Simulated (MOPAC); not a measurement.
# NaI (SMILES [Na][I]) at PM6-D3

What is the vertical ionisation energy of NaI at PM6-D3? 

Program for the calculation: MOPAC 23.2.5.

4 further runs of the same task are left out: 4 set aside as unsound or not needed.

**1. The molecule**

The species is NaI (2 atoms), meant as a singlet with charge 0. SMILES: `[Na][I]`. The shape was relaxed beforehand at PM6-D3.

Bond lengths: Na1–I2 2.644 Å.

**2. The harmonic vibrations at PM6-D3**

calc.mop

```
pm6-d3 thermo(298,398,100) force threads=1 aux(precision=6)
INa frequencies

Na 0.019297 1 0.005732 1 0.070817 1
I 0.005211 1 0.003691 1 2.714729 1
```

Launch:

```sh
$ mopac calc.mop
```

calc.out:

```text
MOPAC v23.2.5
PM6-D3 CALCULATION RESULTS
[...]
           Empirical Formula: Na I  =     2 atoms
      MOLECULAR POINT GROUP   :   C*v
[...]
 DIPOLE           X         Y         Z       TOTAL
 POINT-CHG.    -9.149     0.000     0.000     9.149
 HYBRID        -1.271     0.000     0.000     1.271
 SUM          -10.419     0.000     0.000    10.419
          GRADIENT NORM =   0.00110
[...]
          ZERO POINT ENERGY       0.232 KCAL/MOL
[...]
 FREQUENCY           162.23         Na1 -- I 2        +100.0% (100.0%)    100.0%
[...]
   TEMP. (K)   PARTITION FUNCTION   H.O.F.    ENTHALPY  HEAT CAPACITY ENTROPY
                                   KCAL/MOL   CAL/MOLE    CAL/K/MOL  CAL/K/MOL
 298.00  VIB.     0.1841D+01                   390.2396     1.8887     2.5227
         ROT.     0.1672D+04                   592.1869     1.9872    16.7354
         INT.     0.3078D+04                   982.4265     3.8759    19.2581
         TRA.     0.1774D+28                  1480.4672     4.9680    40.9223
         TOT.                      -19.874    2462.8936     8.8439    60.1804
 298.00  VIB.     0.1841D+01                   390.2396     1.8887     2.5227
         ROT.     0.1672D+04                   592.1869     1.9872    16.7354
[...]
           FORCE CONSTANT IN CARTESIAN COORDINATES (Millidynes/A)
    ATOM   CHEMICAL       X               Y               Z
   NUMBER   SYMBOL  FORCE CONSTANT  FORCE CONSTANT  FORCE CONSTANT
      1      Na        0.301808        0.000379        0.000379
      2       I        0.301808        0.000379        0.000379
[...]
 * JOB ENDED NORMALLY *
[...]
```

Wall time 0.06 s (1 thread of Arm Neoverse N1, shared host).

**3. The doublet cation: a single-point energy at PM6-D3**

input.mop

```
PM6-D3 DOUBLET 1SCF DISP UHF CHARGE=1 AUX(PRECISION=6) THREADS=1
INa

Na     0.019297 +1     0.005732 +1     0.070817 +1
I      0.005211 +1     0.003691 +1     2.714729 +1
```

Launch:

```sh
$ mopac input.mop
```

input.out, shortened:

```text
MOPAC v23.2.5
PM6-D3 CALCULATION RESULTS
[...]
           Empirical Formula: Na I  =     2 atoms
      MOLECULAR POINT GROUP   :   C*v
[...]
     SCF FIELD WAS ACHIEVED
[...]
                              SUM =        145.65692 KCAL/MOL = FINAL HEAT OF FORMATION
          TOTAL ENERGY            =       -248.56445 EV
          ELECTRONIC ENERGY       =       -277.04883 EV
          CORE-CORE REPULSION     =         28.48438 EV
          COSMO AREA              =        119.27 SQUARE ANGSTROMS
          COSMO VOLUME            =        113.75 CUBIC ANGSTROMS
          IONIZATION POTENTIAL    =         14.175078 EV
          ALPHA SOMO LUMO (EV)    =        -15.204 -4.032
          BETA  SOMO LUMO (EV)    =        -14.175 -6.977
          NO. OF ALPHA ELECTRONS  =          4
          NO. OF BETA  ELECTRONS  =          3
          MOLECULAR WEIGHT        =        149.8943         POINT GROUP:  C*v
[...]
                             CARTESIAN COORDINATES
   1   Na        0.019297000     0.005732000     0.070817000
   2    I        0.005211000     0.003691000     2.714729000
           Empirical Formula: Na I  =     2 atoms
      MOLECULAR POINT GROUP   :   C*v
[...]
              NET ATOMIC CHARGES AND DIPOLE CONTRIBUTIONS
  ATOM NO.   TYPE          CHARGE      No. of ELECS.   s-Pop       p-Pop       d-Pop
    1         Na           0.810342        0.1897     0.07201     0.11765
    2          I           0.189658        6.8103     1.86904     4.94060     0.00070
 DIPOLE           X         Y         Z       TOTAL
 POINT-CHG.     0.044     0.006    -8.343     8.343
 HYBRID         0.005     0.001    -0.886     0.886
 SUM            0.049     0.007    -9.229     9.229
[...]
                    (S**2)  =    0.757033
[...]
 * JOB ENDED NORMALLY *
[...]
```

Wall time 0.04 s (1 thread of Arm Neoverse N1, shared host).

**4. What came out**

Level: PM6-D3.

```
                                          quantity           value
                  run 2, PM6-D3: heat of formation  -19.9 kcal/mol
                run 2, PM6-D3: harmonic wavenumber        162 cm⁻¹
                  run 2, PM6-D3: zero-point energy      1.0 kJ/mol
                      doublet cation: total energy     -9.13458 Eh
        doublet cation: HOMO energy (over α and β)       -14.18 eV
        doublet cation: LUMO energy (over α and β)        -6.98 eV
                 doublet cation: dispersion energy    -0.38 kJ/mol
                 doublet cation: heat of formation  145.7 kcal/mol
                              doublet cation: ⟨S²⟩           0.757
vertical ionisation energy (to the doublet cation)        7.178 eV
```

**Reading.** The vertical ionisation energy comes to 7.18 eV (166 kcal/mol). The one mode (run 2, PM6-D3) is real, so the shape is a minimum at this level.
